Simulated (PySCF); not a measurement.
# C₄N₄Rh−: ligand-field states, spin distribution, part 2 of 2

PySCF 2.14.0. Atoms count from 0. Earlier steps stand in the parts before.

## 4. Spin distribution: unrestricted DFT, spin states

Job settings and geometry (Å):

```
{"job": {"kind": "spin", "xc": "LDA"}, "charge": -1, "metal": "Rh", "open_shell": "d6"}
Rh     0.000000     0.000000     0.000000
N      1.111399     1.111399     1.111400
C      1.786899     1.786899     1.786900
N     -1.111399    -1.111399     1.111400
C     -1.786899    -1.786899     1.786900
N     -1.111399     1.111399    -1.111400
C     -1.786899     1.786899    -1.786900
N      1.111399    -1.111399    -1.111400
C      1.786899    -1.786899    -1.786900
```

With the program's defaults for keys left out, this is: unrestricted DFT energies of the spin multiplicities at one geometry, beside CASSCF and NEVPT2 of the metal shell.

The program printed:

```text
multiplicity 5
final grid: 103024 points
cycle   1  E = -5146.6373747242  dE =  3.304e-02  |g| = 7.098e-01  |ddm| = 1.422e+00
cycle   2  E = -5140.9799976226  dE =  5.657e+00  |g| = 3.578e+00  |ddm| = 2.456e+00
cycle   3  E = -5146.7223714910  dE = -5.742e+00  |g| = 5.322e-01  |ddm| = 2.098e+00
cycle   4  E = -5146.6667092176  dE =  5.566e-02  |g| = 6.027e-01  |ddm| = 1.001e+00
cycle   5  E = -5146.8231381506  dE = -1.564e-01  |g| = 1.191e-01  |ddm| = 9.006e-01
cycle   6  E = -5146.8252581281  dE = -2.120e-03  |g| = 1.009e-01  |ddm| = 8.442e-01
cycle   7  E = -5146.8277795560  dE = -2.521e-03  |g| = 6.104e-02  |ddm| = 5.378e-02
cycle   8  E = -5146.8274549425  dE =  3.246e-04  |g| = 6.545e-02  |ddm| = 8.433e-01
cycle   9  E = -5146.8280343981  dE = -5.795e-04  |g| = 5.314e-02  |ddm| = 1.725e-02
cycle  10  E = -5146.8279130342  dE =  1.214e-04  |g| = 5.831e-02  |ddm| = 8.424e-01
cycle  11  E = -5146.8277462156  dE =  1.668e-04  |g| = 6.193e-02  |ddm| = 6.784e-03
cycle  12  E = -5146.8276394412  dE =  1.068e-04  |g| = 6.426e-02  |ddm| = 4.841e-03
cycle  13  E = -5146.8262790828  dE =  1.360e-03  |g| = 8.539e-02  |ddm| = 8.455e-01
cycle  14  E = -5146.8276108769  dE = -1.332e-03  |g| = 6.233e-02  |ddm| = 3.963e-02
cycle  15  E = -5146.8281928401  dE = -5.820e-04  |g| = 5.115e-02  |ddm| = 8.341e-01
cycle  16  E = -5146.8260614976  dE =  2.131e-03  |g| = 9.074e-02  |ddm| = 1.593e-01
cycle  17  E = -5146.8274521245  dE = -1.391e-03  |g| = 6.793e-02  |ddm| = 3.219e-02
cycle  18  E = -5146.8257964881  dE =  1.656e-03  |g| = 9.221e-02  |ddm| = 8.465e-01
cycle  19  E = -5146.8258089423  dE = -1.245e-05  |g| = 9.203e-02  |ddm| = 2.622e-04
cycle  20  E = -5146.8262748590  dE = -4.659e-04  |g| = 8.532e-02  |ddm| = 1.004e-02
cycle  21  E = -5146.8264657829  dE = -1.909e-04  |g| = 8.247e-02  |ddm| = 4.322e-03
cycle  22  E = -5146.8268205835  dE = -3.548e-04  |g| = 7.677e-02  |ddm| = 8.038e-03
cycle  23  E = -5146.8272232150  dE = -4.026e-04  |g| = 6.975e-02  |ddm| = 1.010e-02
cycle  24  E = -5146.8259915794  dE =  1.232e-03  |g| = 9.170e-02  |ddm| = 8.467e-01
cycle  25  E = -5146.8256618663  dE =  3.297e-04  |g| = 9.626e-02  |ddm| = 6.610e-03
cycle  26  E = -5146.8254782878  dE =  1.836e-04  |g| = 9.871e-02  |ddm| = 3.414e-03
cycle  27  E = -5146.8250830493  dE =  3.952e-04  |g| = 1.038e-01  |ddm| = 7.184e-03
cycle  28  E = -5146.8271848010  dE = -2.102e-03  |g| = 7.282e-02  |ddm| = 4.299e-02
cycle  29  E = -5146.8281713379  dE = -9.865e-04  |g| = 5.234e-02  |ddm| = 2.866e-02
cycle  30  E = -5146.8278412953  dE =  3.300e-04  |g| = 5.731e-02  |ddm| = 8.422e-01
cycle  31  E = -5146.8262694531  dE =  1.572e-03  |g| = 8.539e-02  |ddm| = 4.037e-02
cycle  32  E = -5146.8262354859  dE =  3.397e-05  |g| = 8.589e-02  |ddm| = 8.829e-04
cycle  33  E = -5146.8279961003  dE = -1.761e-03  |g| = 5.389e-02  |ddm| = 7.502e-02
cycle  34  E = -5146.8269061530  dE =  1.090e-03  |g| = 7.765e-02  |ddm| = 8.417e-01
cycle  35  E = -5146.8276338936  dE = -7.277e-04  |g| = 6.433e-02  |ddm| = 2.149e-02
cycle  36  E = -5146.8265803051  dE =  1.054e-03  |g| = 8.290e-02  |ddm| = 2.602e-02
cycle  37  E = -5146.8265280532  dE =  5.225e-05  |g| = 8.372e-02  |ddm| = 1.299e-03
cycle  38  E = -5146.8264295150  dE =  9.854e-05  |g| = 8.524e-02  |ddm| = 2.191e-03
cycle  39  E = -5146.8258467854  dE =  5.827e-04  |g| = 9.137e-02  |ddm| = 8.490e-01
cycle  40  E = -5146.8259101427  dE = -6.336e-05  |g| = 9.062e-02  |ddm| = 4.974e-03
SCF not converged, last energy = -5146.8259101427
restart with level shift 0.25
final grid: 103024 points
cycle   1  E = -5146.7985269172  dE = -1.281e-01  |g| = 1.921e-01  |ddm| = 7.655e-01
cycle   2  E = -5146.8003957973  dE = -1.869e-03  |g| = 2.742e-01  |ddm| = 3.058e-01
cycle   3  E = -5146.8248371051  dE = -2.444e-02  |g| = 4.455e-02  |ddm| = 1.507e-01
cycle   4  E = -5146.8272792908  dE = -2.442e-03  |g| = 3.329e-02  |ddm| = 7.288e-02
cycle   5  E = -5146.8282039808  dE = -9.247e-04  |g| = 3.069e-02  |ddm| = 4.436e-02
cycle   6  E = -5146.8288070832  dE = -6.031e-04  |g| = 8.505e-03  |ddm| = 3.286e-02
cycle   7  E = -5146.8289781512  dE = -1.711e-04  |g| = 5.788e-03  |ddm| = 1.922e-02
cycle   8  E = -5146.8290598508  dE = -8.170e-05  |g| = 3.524e-03  |ddm| = 1.223e-02
cycle   9  E = -5146.8290965266  dE = -3.668e-05  |g| = 3.247e-03  |ddm| = 9.001e-03
cycle  10  E = -5146.8291151686  dE = -1.864e-05  |g| = 2.961e-03  |ddm| = 6.153e-03
cycle  11  E = -5146.8291257379  dE = -1.057e-05  |g| = 2.345e-03  |ddm| = 4.290e-03
cycle  12  E = -5146.8291309749  dE = -5.237e-06  |g| = 2.093e-03  |ddm| = 3.059e-03
cycle  13  E = -5146.8291341224  dE = -3.148e-06  |g| = 1.698e-03  |ddm| = 2.197e-03
cycle  14  E = -5146.8291359970  dE = -1.875e-06  |g| = 1.317e-03  |ddm| = 1.608e-03
cycle  15  E = -5146.8291370547  dE = -1.058e-06  |g| = 1.009e-03  |ddm| = 1.185e-03
cycle  16  E = -5146.8291375786  dE = -5.239e-07  |g| = 8.668e-04  |ddm| = 8.602e-04
level shift removed, Fock matrix diagonalised once more
converged SCF energy = -5146.8291375786
multiplicity 3
final grid: 103024 points
cycle   1  E = -5146.6846511673  dE = -1.984e-03  |g| = 6.539e-01  |ddm| = 1.566e+00
cycle   2  E = -5140.7661503538  dE =  5.919e+00  |g| = 3.706e+00  |ddm| = 2.448e+00
cycle   3  E = -5146.7051754884  dE = -5.939e+00  |g| = 6.319e-01  |ddm| = 2.130e+00
cycle   4  E = -5146.7173798697  dE = -1.220e-02  |g| = 5.675e-01  |ddm| = 1.195e+00
cycle   5  E = -5146.8491593282  dE = -1.318e-01  |g| = 1.356e-01  |ddm| = 1.126e+00
cycle   6  E = -5146.8480982194  dE =  1.061e-03  |g| = 1.455e-01  |ddm| = 1.082e+00
cycle   7  E = -5146.8585498650  dE = -1.045e-02  |g| = 5.853e-02  |ddm| = 1.069e+00
cycle   8  E = -5146.8566028746  dE =  1.947e-03  |g| = 7.183e-02  |ddm| = 1.068e+00
cycle   9  E = -5146.8564388251  dE =  1.640e-04  |g| = 7.396e-02  |ddm| = 1.068e+00
cycle  10  E = -5146.8593548576  dE = -2.916e-03  |g| = 4.524e-02  |ddm| = 1.067e+00
cycle  11  E = -5146.8566215595  dE =  2.733e-03  |g| = 7.346e-02  |ddm| = 1.066e+00
cycle  12  E = -5146.8561252088  dE =  4.964e-04  |g| = 7.839e-02  |ddm| = 8.549e-01
cycle  13  E = -5146.8589698008  dE = -2.845e-03  |g| = 4.788e-02  |ddm| = 5.875e-01
cycle  14  E = -5146.8574755837  dE =  1.494e-03  |g| = 6.531e-02  |ddm| = 7.226e-01
cycle  15  E = -5146.8564363555  dE =  1.039e-03  |g| = 7.342e-02  |ddm| = 8.897e-01
cycle  16  E = -5146.8592641880  dE = -2.828e-03  |g| = 4.299e-02  |ddm| = 9.004e-01
cycle  17  E = -5146.8560565069  dE =  3.208e-03  |g| = 8.366e-02  |ddm| = 9.758e-01
cycle  18  E = -5146.8589143199  dE = -2.858e-03  |g| = 4.937e-02  |ddm| = 3.824e-01
cycle  19  E = -5146.8566232730  dE =  2.291e-03  |g| = 7.096e-02  |ddm| = 6.975e-01
cycle  20  E = -5146.8575980222  dE = -9.747e-04  |g| = 6.334e-02  |ddm| = 9.582e-01
cycle  21  E = -5146.8575331386  dE =  6.488e-05  |g| = 6.280e-02  |ddm| = 1.053e+00
cycle  22  E = -5146.8588653961  dE = -1.332e-03  |g| = 4.982e-02  |ddm| = 7.928e-01
cycle  23  E = -5146.8583201047  dE =  5.453e-04  |g| = 5.476e-02  |ddm| = 2.804e-01
cycle  24  E = -5146.8566686452  dE =  1.651e-03  |g| = 7.133e-02  |ddm| = 6.903e-01
cycle  25  E = -5146.8583782040  dE = -1.710e-03  |g| = 5.689e-02  |ddm| = 9.715e-01
cycle  26  E = -5146.8575819170  dE =  7.963e-04  |g| = 6.189e-02  |ddm| = 2.446e-01
cycle  27  E = -5146.8578413934  dE = -2.595e-04  |g| = 5.925e-02  |ddm| = 9.181e-01
cycle  28  E = -5146.8559891649  dE =  1.852e-03  |g| = 8.352e-02  |ddm| = 9.939e-01
cycle  29  E = -5146.8569952341  dE = -1.006e-03  |g| = 6.710e-02  |ddm| = 6.197e-02
cycle  30  E = -5146.8568428701  dE =  1.524e-04  |g| = 7.066e-02  |ddm| = 9.359e-01
cycle  31  E = -5146.8575398851  dE = -6.970e-04  |g| = 6.277e-02  |ddm| = 8.215e-01
cycle  32  E = -5146.8568357850  dE =  7.041e-04  |g| = 7.077e-02  |ddm| = 9.433e-01
cycle  33  E = -5146.8567449576  dE =  9.083e-05  |g| = 7.357e-02  |ddm| = 7.013e-01
cycle  34  E = -5146.8577930735  dE = -1.048e-03  |g| = 6.023e-02  |ddm| = 2.689e-01
cycle  35  E = -5146.8558595492  dE =  1.934e-03  |g| = 8.249e-02  |ddm| = 1.038e+00
cycle  36  E = -5146.8547320012  dE =  1.128e-03  |g| = 9.464e-02  |ddm| = 8.285e-01
cycle  37  E = -5146.8562177085  dE = -1.486e-03  |g| = 7.643e-02  |ddm| = 3.542e-01
cycle  38  E = -5146.8565408386  dE = -3.231e-04  |g| = 7.344e-02  |ddm| = 2.683e-01
cycle  39  E = -5146.8562082033  dE =  3.326e-04  |g| = 7.639e-02  |ddm| = 1.431e-01
cycle  40  E = -5146.8542827284  dE =  1.925e-03  |g| = 1.001e-01  |ddm| = 1.070e+00
SCF not converged, last energy = -5146.8542827284
restart with level shift 0.25
final grid: 103024 points
cycle   1  E = -5146.8280688519  dE = -1.454e-01  |g| = 1.697e-01  |ddm| = 7.617e-01
cycle   2  E = -5146.8372597656  dE = -9.191e-03  |g| = 2.113e-01  |ddm| = 2.722e-01
cycle   3  E = -5146.8551313579  dE = -1.787e-02  |g| = 4.350e-02  |ddm| = 1.487e-01
cycle   4  E = -5146.8572498658  dE = -2.119e-03  |g| = 3.695e-02  |ddm| = 7.874e-02
cycle   5  E = -5146.8584532705  dE = -1.203e-03  |g| = 2.652e-02  |ddm| = 4.949e-02
cycle   6  E = -5146.8590376147  dE = -5.843e-04  |g| = 8.986e-03  |ddm| = 3.277e-02
cycle   7  E = -5146.8592351808  dE = -1.976e-04  |g| = 7.743e-03  |ddm| = 2.095e-02
cycle   8  E = -5146.8593436566  dE = -1.085e-04  |g| = 5.214e-03  |ddm| = 1.389e-02
cycle   9  E = -5146.8594019926  dE = -5.834e-05  |g| = 2.808e-03  |ddm| = 1.012e-02
cycle  10  E = -5146.8594273669  dE = -2.537e-05  |g| = 2.688e-03  |ddm| = 7.257e-03
cycle  11  E = -5146.8594419328  dE = -1.457e-05  |g| = 2.175e-03  |ddm| = 5.003e-03
cycle  12  E = -5146.8594481326  dE = -6.200e-06  |g| = 2.703e-03  |ddm| = 3.627e-03
cycle  13  E = -5146.8594527369  dE = -4.604e-06  |g| = 2.379e-03  |ddm| = 2.609e-03
cycle  14  E = -5146.8594556868  dE = -2.950e-06  |g| = 1.932e-03  |ddm| = 1.973e-03
cycle  15  E = -5146.8594578450  dE = -2.158e-06  |g| = 1.353e-03  |ddm| = 1.565e-03
cycle  16  E = -5146.8594589356  dE = -1.091e-06  |g| = 1.033e-03  |ddm| = 1.194e-03
cycle  17  E = -5146.8594595751  dE = -6.396e-07  |g| = 7.971e-04  |ddm| = 9.055e-04
level shift removed, Fock matrix diagonalised once more
converged SCF energy = -5146.8594595751
multiplicity 1
final grid: 103024 points
cycle   1  E = -5146.6445939875  dE = -4.369e-03  |g| = 6.886e-01  |ddm| = 1.933e+00
cycle   2  E = -5139.2695691876  dE =  7.375e+00  |g| = 3.890e+00  |ddm| = 2.648e+00
cycle   3  E = -5146.7213331524  dE = -7.452e+00  |g| = 5.654e-01  |ddm| = 2.408e+00
cycle   4  E = -5146.7235763594  dE = -2.243e-03  |g| = 4.789e-01  |ddm| = 1.593e+00
cycle   5  E = -5146.8158335652  dE = -9.226e-02  |g| = 2.054e-01  |ddm| = 1.554e+00
cycle   6  E = -5146.7903269518  dE =  2.551e-02  |g| = 3.148e-01  |ddm| = 1.534e+00
cycle   7  E = -5146.8351509198  dE = -4.482e-02  |g| = 1.150e-01  |ddm| = 1.519e+00
cycle   8  E = -5146.8260278699  dE =  9.123e-03  |g| = 1.426e-01  |ddm| = 1.516e+00
cycle   9  E = -5146.8268154735  dE = -7.876e-04  |g| = 1.320e-01  |ddm| = 1.514e+00
cycle  10  E = -5146.8264745756  dE =  3.409e-04  |g| = 1.410e-01  |ddm| = 1.389e+00
cycle  11  E = -5146.8382962965  dE = -1.182e-02  |g| = 8.085e-02  |ddm| = 8.951e-01
cycle  12  E = -5146.8258711967  dE =  1.243e-02  |g| = 1.346e-01  |ddm| = 1.472e+00
cycle  13  E = -5146.8218656769  dE =  4.006e-03  |g| = 1.497e-01  |ddm| = 1.507e+00
cycle  14  E = -5146.8341683377  dE = -1.230e-02  |g| = 1.004e-01  |ddm| = 1.419e+00
cycle  15  E = -5146.8312728915  dE =  2.895e-03  |g| = 1.156e-01  |ddm| = 1.508e+00
cycle  16  E = -5146.8288775937  dE =  2.395e-03  |g| = 1.247e-01  |ddm| = 3.726e-01
cycle  17  E = -5146.8236434917  dE =  5.234e-03  |g| = 1.407e-01  |ddm| = 1.011e+00
cycle  18  E = -5146.8343822027  dE = -1.074e-02  |g| = 1.014e-01  |ddm| = 1.064e+00
cycle  19  E = -5146.8279321001  dE =  6.450e-03  |g| = 1.301e-01  |ddm| = 1.509e+00
cycle  20  E = -5146.8320186276  dE = -4.087e-03  |g| = 1.310e-01  |ddm| = 1.165e+00
cycle  21  E = -5146.8304227724  dE =  1.596e-03  |g| = 1.207e-01  |ddm| = 5.704e-01
cycle  22  E = -5146.8353589219  dE = -4.936e-03  |g| = 9.660e-02  |ddm| = 5.046e-01
cycle  23  E = -5146.8337439946  dE =  1.615e-03  |g| = 1.217e-01  |ddm| = 1.465e+00
cycle  24  E = -5146.8285980446  dE =  5.146e-03  |g| = 1.267e-01  |ddm| = 5.720e-01
cycle  25  E = -5146.8381869227  dE = -9.589e-03  |g| = 8.202e-02  |ddm| = 9.287e-01
cycle  26  E = -5146.8304460532  dE =  7.741e-03  |g| = 1.190e-01  |ddm| = 1.418e+00
cycle  27  E = -5146.8298062703  dE =  6.398e-04  |g| = 1.284e-01  |ddm| = 1.134e+00
cycle  28  E = -5146.8263948893  dE =  3.411e-03  |g| = 1.393e-01  |ddm| = 1.113e+00
cycle  29  E = -5146.8350356818  dE = -8.641e-03  |g| = 9.844e-02  |ddm| = 1.411e+00
cycle  30  E = -5146.8232008374  dE =  1.183e-02  |g| = 1.425e-01  |ddm| = 1.263e+00
cycle  31  E = -5146.8299755692  dE = -6.775e-03  |g| = 1.367e-01  |ddm| = 1.368e+00
cycle  32  E = -5146.8366948878  dE = -6.719e-03  |g| = 8.938e-02  |ddm| = 3.592e-01
cycle  33  E = -5146.8338287327  dE =  2.866e-03  |g| = 1.028e-01  |ddm| = 1.484e+00
cycle  34  E = -5146.8362501839  dE = -2.421e-03  |g| = 1.071e-01  |ddm| = 1.440e+00
cycle  35  E = -5146.8258345862  dE =  1.042e-02  |g| = 1.458e-01  |ddm| = 9.030e-01
cycle  36  E = -5146.8379586055  dE = -1.212e-02  |g| = 8.098e-02  |ddm| = 7.594e-01
cycle  37  E = -5146.8244509674  dE =  1.351e-02  |g| = 1.403e-01  |ddm| = 1.327e+00
cycle  38  E = -5146.8237719414  dE =  6.790e-04  |g| = 1.419e-01  |ddm| = 1.123e+00
cycle  39  E = -5146.8323388619  dE = -8.567e-03  |g| = 1.106e-01  |ddm| = 1.425e+00
cycle  40  E = -5146.8292026182  dE =  3.136e-03  |g| = 1.239e-01  |ddm| = 1.475e+00
SCF not converged, last energy = -5146.8292026182
restart with level shift 0.25
final grid: 103024 points
cycle   1  E = -5146.8042661718  dE = -1.640e-01  |g| = 1.929e-01  |ddm| = 7.964e-01
cycle   2  E = -5146.8082514674  dE = -3.985e-03  |g| = 2.835e-01  |ddm| = 3.115e-01
cycle   3  E = -5146.8359567893  dE = -2.771e-02  |g| = 4.958e-02  |ddm| = 1.683e-01
cycle   4  E = -5146.8387721391  dE = -2.815e-03  |g| = 3.800e-02  |ddm| = 8.676e-02
cycle   5  E = -5146.8399694673  dE = -1.197e-03  |g| = 3.424e-02  |ddm| = 5.430e-02
cycle   6  E = -5146.8407236604  dE = -7.542e-04  |g| = 1.159e-02  |ddm| = 3.543e-02
cycle   7  E = -5146.8409509288  dE = -2.273e-04  |g| = 7.006e-03  |ddm| = 2.188e-02
cycle   8  E = -5146.8410586323  dE = -1.077e-04  |g| = 5.891e-03  |ddm| = 1.396e-02
cycle   9  E = -5146.8411087932  dE = -5.016e-05  |g| = 5.622e-03  |ddm| = 9.560e-03
cycle  10  E = -5146.8411404851  dE = -3.169e-05  |g| = 4.425e-03  |ddm| = 6.813e-03
cycle  11  E = -5146.8411543305  dE = -1.385e-05  |g| = 4.668e-03  |ddm| = 4.864e-03
cycle  12  E = -5146.8411647333  dE = -1.040e-05  |g| = 3.949e-03  |ddm| = 3.555e-03
cycle  13  E = -5146.8411704666  dE = -5.733e-06  |g| = 3.548e-03  |ddm| = 2.617e-03
cycle  14  E = -5146.8411745382  dE = -4.072e-06  |g| = 2.955e-03  |ddm| = 1.954e-03
cycle  15  E = -5146.8411769315  dE = -2.393e-06  |g| = 2.487e-03  |ddm| = 1.481e-03
cycle  16  E = -5146.8411789048  dE = -1.973e-06  |g| = 1.860e-03  |ddm| = 1.192e-03
cycle  17  E = -5146.8411799955  dE = -1.091e-06  |g| = 1.459e-03  |ddm| = 8.975e-04
cycle  18  E = -5146.8411806068  dE = -6.113e-07  |g| = 1.182e-03  |ddm| = 6.890e-04
cycle  19  E = -5146.8411809962  dE = -3.894e-07  |g| = 9.373e-04  |ddm| = 5.299e-04
level shift removed, Fock matrix diagonalised once more
converged SCF energy = -5146.8411809962
```

It took 3.1 min on 1 thread of Arm Neoverse N1, shared host; peak memory 0.76 GiB.

## 5. Outcome

The summary covers parts 1 to 2.

| quantity | value |
| --- | --- |
| spin-orbit constant ζ (step 2, state-averaged CASSCF in water) | 1058 cm⁻¹ |
| ground multiplicity, μ(eff) at 300 K (step 2, 4 donors at 1.93 Å) | 3, 2.98 μB |

**Reading.** In step 2 the ground spin is not settled: NEVPT2 puts multiplicity 3 lowest, 2098 cm⁻¹ below multiplicity 5, and CASSCF favours 5. In step 2, χT goes from 0.01 at 2 K to 1.11 cm³ K/mol at 300 K, as higher levels fill or mix in. The bonding is strongly covalent, and an active space of the metal's shell alone is small for it, so these values are rough.
